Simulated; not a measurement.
**Nb2Re: a trial structure relaxed**

Where does Nb2Re go from the start given, CaCl2 type (Pnnm, No. 58)?

Program: an electronic-structure code. Level of theory: DFT PBE, scalar-relativistic, plane waves, PAW. These are calculated values, not measurements.

## Step 1: The system as given

Symmetry: Pnnm, No. 58, orthorhombic system. Conventional cell: a = 5.192 Å, b = 5.350 Å, c = 3.494 Å, α = 90.00°, β = 90.00°, γ = 90.00°. Around Nb (site symmetry m) lie 3 Re at 2.25 to 2.30 Å. Re (site symmetry 2/m) has 6 Nb at 2.25 to 2.30 Å as nearest neighbours.

Structure file:

```cif
data_structure
_symmetry_space_group_name_H-M 'P 1'
_symmetry_Int_Tables_number 1
_cell_length_a 5.1918
_cell_length_b 5.3499
_cell_length_c 3.4945
_cell_angle_alpha 90.000
_cell_angle_beta 90.000
_cell_angle_gamma 90.000
_cell_volume 97.06
loop_
_atom_site_label
_atom_site_type_symbol
_atom_site_fract_x
_atom_site_fract_y
_atom_site_fract_z
_atom_site_occupancy
Nb1 Nb 0.22500 0.82500 0.50000 1
Nb2 Nb 0.72500 0.67500 0.00000 1
Nb3 Nb 0.77500 0.17500 0.50000 1
Nb4 Nb 0.27500 0.32500 0.00000 1
Re1 Re 0.50000 0.50000 0.50000 1
Re2 Re 0.00000 0.00000 0.00000 1
```

## Step 2: A first look at the start

Contents of input.yaml:

```yaml
crystal:
  lattice:
    - [5.1917954149, 0.0, 0.0]
    - [0.0, 5.3498789291, 0.0]
    - [0.0, 0.0, 3.4944776831]
  atoms:
    - { symbol: Nb, position: [0.225, 0.825, 0.5] }
    - { symbol: Nb, position: [0.725, 0.675, 0.0] }
    - { symbol: Nb, position: [0.775, 0.175, 0.5] }
    - { symbol: Nb, position: [0.275, 0.325, 0.0] }
    - { symbol: Re, position: [0.5, 0.5, 0.5] }
    - { symbol: Re, position: [0.0, 0.0, 0.0] }
basis:
  ecutwfc: 420
kpoints:
  mp_grid: { grid: [4, 4, 6] }
hamiltonian:
  xc: pbe
scf:
  occupations: { method: gaussian, width: 0.1 }
  lower_state_search: "off"
output:
  forces: true
  stress: true
  eigenvalues: true
```

Run with:

```sh
> dft run input.yaml --threads 1 --pin off --max-ram 2560MiB --backend cpu --events-out ev --progress --plain --runs-dir out
```

Output:

```text
Warning: RAYON_NUM_THREADS=1 ignored (pool sized by the plan → 1); use --threads N
Engine: dft, aarch64-unknown-linux-gnu
Pseudopotentials: kind: paw
Pseudopotential: Nb, paw, valence charge 13, recommended cutoff 420 eV (normal), Nb.paw
Pseudopotential: Re, paw, valence charge 15, recommended cutoff 420 eV (normal), Re.paw
Functional definition: PBE
  parameter kappa = 0.804
  parameter beta = 0.06672455060314922
  exchange = pbe_x(kappa = kappa, mu = beta*pi^2/3)
  correlation = pbe_c(beta = beta)
Crystal: 6 atoms, lattice volume = 97.061 Å³
Basis set: ecut = 420 eV, 1923 PW (Γ), exchange–correlation on 72×72×48 points (8 copies of the dense FFT grid, shifted against one another)
Bands: 50, of which v1, the nominal top of the filled ones, is band 41 counted from 1 (40 counted from 0)
Symmetry: 8 space group operations
Space group: Pnnm (ITA 58), of the structure as read, at distance tolerance 4.6e-5 Å
k-points: 36 of 96
Non-local potential: Nb, projectors of the file, l = 0: 3, l = 1: 2, l = 2: 2, l = 3: 1
Non-local potential: Re, projectors of the file, l = 0: 3, l = 1: 2, l = 2: 2, l = 3: 1
PAW form: soft (Blöchl's): semilocal exchange-correlation on the pseudo side does not see the compensation charge
PAW one-centre angular grid: Nb, 590 points (default); XC on 64 Gauss nodes
PAW one-centre angular grid: Re, 590 points (default); XC on 64 Gauss nodes
Initial density: superposition of atomic densities (neutral atoms: chi_scale 0, normalization atom), corrected by the library's trained network
Initial wavefunctions: pseudopotential atomic-orbital guess
Functional: x = pbe(κ = 0.804, μ = 0.2195149727645171), c = pbe(β = 0.06672455060314922)
SCF iter   1: F=—  HF=-39932.217249 eV  |F-HF|=—  |Δ(HF+E_count)|=         —  Δρ=1.39e-2  dr2=2.37e-1  ethr=1.77e-3  ⟨swp⟩=4.9  Hψ=6054  notcnv=0
preconditioner: auto → Kerker (q_TF=auto, 2.653 Å⁻¹)  [metal: Δε(μ)=0.006 eV  Ē_g=5.188 eV  σ=0.100 eV  W_gap=0.03  n_scr=34 (ndim 8)  ℏωp=22.0 eV  f_vac=0.000  D(μ)=5.71/eV (n_scr^D=62)]
SCF iter   2: F=—  HF=-39932.184053 eV  |F-HF|=—  |Δ(HF+E_count)|=   3.32e-2  Δρ=6.80e-3  dr2=4.86e-2  ethr=2.89e-4  ⟨swp⟩=1.1  Hψ=2090  notcnv=0
SCF iter   3: F=—  HF=-39932.175495 eV  |F-HF|=—  |Δ(HF+E_count)|=   8.56e-3  Δρ=1.15e-3  dr2=1.08e-3  ethr=5.93e-5  ⟨swp⟩=2.0  Hψ=2265  notcnv=0
SCF iter   4: F=—  HF=-39932.175399 eV  |F-HF|=—  |Δ(HF+E_count)|=   9.56e-5  Δρ=2.05e-4  dr2=4.83e-5  ethr=1.32e-6  ⟨swp⟩=2.0  Hψ=2328  notcnv=0
SCF iter   5: F=—  HF=-39932.175546 eV  |F-HF|=—  |Δ(HF+E_count)|=   1.47e-4  Δρ=5.48e-5  dr2=3.45e-6  ethr=5.89e-8  ⟨swp⟩=2.1  Hψ=2275  notcnv=0  defer=3
SCF iter   6: F=—  HF=-39932.175545 eV  |F-HF|=—  |Δ(HF+E_count)|=   4.03e-7  Δρ=1.24e-5  dr2=2.18e-7  ethr=4.21e-9  ⟨swp⟩=2.2  Hψ=2475  notcnv=0  defer=5
SCF iter   7: F=-39932.175545 eV  HF=-39932.175545 eV  |F-HF|=4.33e-9  |Δ(HF+E_count)|=   2.36e-8  Δρ=3.18e-6  dr2=1.37e-8  ethr=1.22e-10  ⟨swp⟩=8.9  Hψ=6472  notcnv=0
SCF 1 converged in 7 iterations: F = -39932.175545 eV  dr2 = 1.37e-8
SCF converged after 7 iterations
Free energy (F): -39932.175545 eV
Harris-Foulkes:  -39932.175545 eV  (|F-HF|=4.33e-9)
Internal energy: -39932.148228 eV  (E = F + TS)
E sigma→0 (E₀):  -39932.161887 eV
Entropy (-TS):   -0.027317 eV (-4.553 meV/atom)
Fermi energy:    21.007503 eV
--- Per-component energies (eV) ---
  E_band       = -397.497059
  E_kinetic    = 2741.941534
  E_local      = -5390.588770  (includes V_loc(G=0)·N_el)
  E_nonlocal   = 600.025568
  E_hartree    = 1936.388946
  E_xc         = -1530.014635
  E_vxc        = -1486.669153  (∫ρ·V_xc dr)
  E_paw        = -29624.387762  (= ΣΔE_a)
  E_vpaw       = -734.981480  (= ΣTr[D̂ρ^β])
  E_aug_tail   = -0.000119  (compensation charges beyond the density's cutoff)
  E_ewald      = -8665.512990
  E_smearing   = -0.027317  (= −TS)
  E_closure    = -0.000000  (closes the sum)
  Σ components = -39932.175545   (vs F -39932.175545, Δ=0.00e0)
--- Forces (eV/Å), atoms counted from 1 ---
  atom   1  Nb     1.57315300     0.81319430     0.00000000
  atom   2  Nb     1.57315300    -0.81319430     0.00000000
  atom   3  Nb    -1.57315300    -0.81319430     0.00000000
  atom   4  Nb    -1.57315300     0.81319430     0.00000000
  atom   5  Re     0.00000000     0.00000000     0.00000000
  atom   6  Re    -0.00000000     0.00000000     0.00000000
  max |Σ_I F_I| component: 6.66e-16 eV/Å
--- Stress (GPa, compression-positive) ---
       79.335609       0.000000       0.000000
        0.000000      79.676112       0.000000
        0.000000       0.000000      87.502063
  P = ⅓ Tr σ = 82.1713 GPa (821.713 kbar)
--- Band table (eV; the first three rows and the last of 36) ---
  k-point 0: bands = ["-58.5671", "-58.5641", "-33.8174", "-33.8045", "-33.7976", "-33.7437", "-21.2178", "-21.1885", "-21.0971", "-21.0440", "-20.7075", "-20.6986", "-10.7578", "-10.4844", "-10.0844", "-10.0767", "-10.0609", "-9.8633", "-9.8047", "-9.7981", "-9.6679", "-9.6516", "-9.6499", "-9.5873", "13.7141", "14.1874", "15.0702", "15.5196", "15.8029", "16.2040", "16.4359", "17.1770", "17.4735", "17.5808", "18.8131", "18.9449", "19.2154", "19.6809", "19.8917", "20.1294", "20.7378", "21.2795", "21.4725", "21.6935", "22.8400", "23.4489", "23.4535", "24.0158", "24.0697", "24.2908"]
  k-point 1: bands = ["-58.5660", "-58.5634", "-33.8224", "-33.7964", "-33.7904", "-33.7587", "-21.2053", "-21.1788", "-21.0854", "-21.0392", "-20.7554", "-20.7466", "-10.6784", "-10.4330", "-10.0819", "-10.0553", "-10.0466", "-9.8759", "-9.8059", "-9.7705", "-9.7581", "-9.6807", "-9.6745", "-9.6136", "14.2255", "14.5124", "15.2096", "15.4820", "15.4843", "16.2805", "16.5395", "17.2377", "18.1045", "18.3152", "18.3437", "18.6166", "18.9481", "19.5015", "19.8470", "20.3945", "20.8970", "21.1309", "21.7882", "22.0814", "22.4689", "23.3027", "23.5750", "23.8382", "24.0991", "24.1959"]
  k-point 2: bands = ["-58.5637", "-58.5622", "-33.8288", "-33.7921", "-33.7798", "-33.7763", "-21.1715", "-21.1538", "-21.0589", "-21.0320", "-20.8574", "-20.8499", "-10.4878", "-10.3189", "-10.0321", "-10.0317", "-10.0001", "-9.9953", "-9.9437", "-9.7829", "-9.7521", "-9.7221", "-9.6939", "-9.6890", "15.1158", "15.2611", "15.3357", "15.4659", "15.9466", "16.4076", "16.6597", "17.4835", "17.6238", "18.2929", "18.2973", "18.4799", "19.7657", "19.8499", "20.3380", "20.6051", "20.9982", "21.6111", "21.6564", "21.6569", "23.1164", "23.3997", "23.4059", "23.5983", "23.8655", "24.0498"]
  k-point 35: bands = ["-58.5621", "-58.5621", "-33.8143", "-33.8143", "-33.7766", "-33.7766", "-21.1394", "-21.1394", "-21.0372", "-21.0372", "-20.9132", "-20.9132", "-10.3558", "-10.3558", "-10.0744", "-10.0744", "-10.0206", "-10.0206", "-9.9044", "-9.9044", "-9.7199", "-9.7199", "-9.6322", "-9.6322", "15.3308", "15.3308", "15.9136", "15.9136", "16.4249", "16.4249", "17.0858", "17.0858", "17.3388", "17.3388", "18.4019", "18.4019", "19.1602", "19.1602", "21.0841", "21.0841", "21.4410", "21.4410", "22.7560", "22.7560", "23.5955", "23.5955", "23.9483", "23.9483", "24.0656", "24.0656"]
```

Wall time 9.7 s (1 thread of Arm Neoverse V1, shared host); peak memory 0.42 GiB.

The probe gives pressure 82.2 GPa, largest force 1.77 eV/Å, gap on this mesh none (metal). Stress or forces are large, so a loose relaxation on a coarse mesh comes first.

(Part 1 of 3 ends here.)
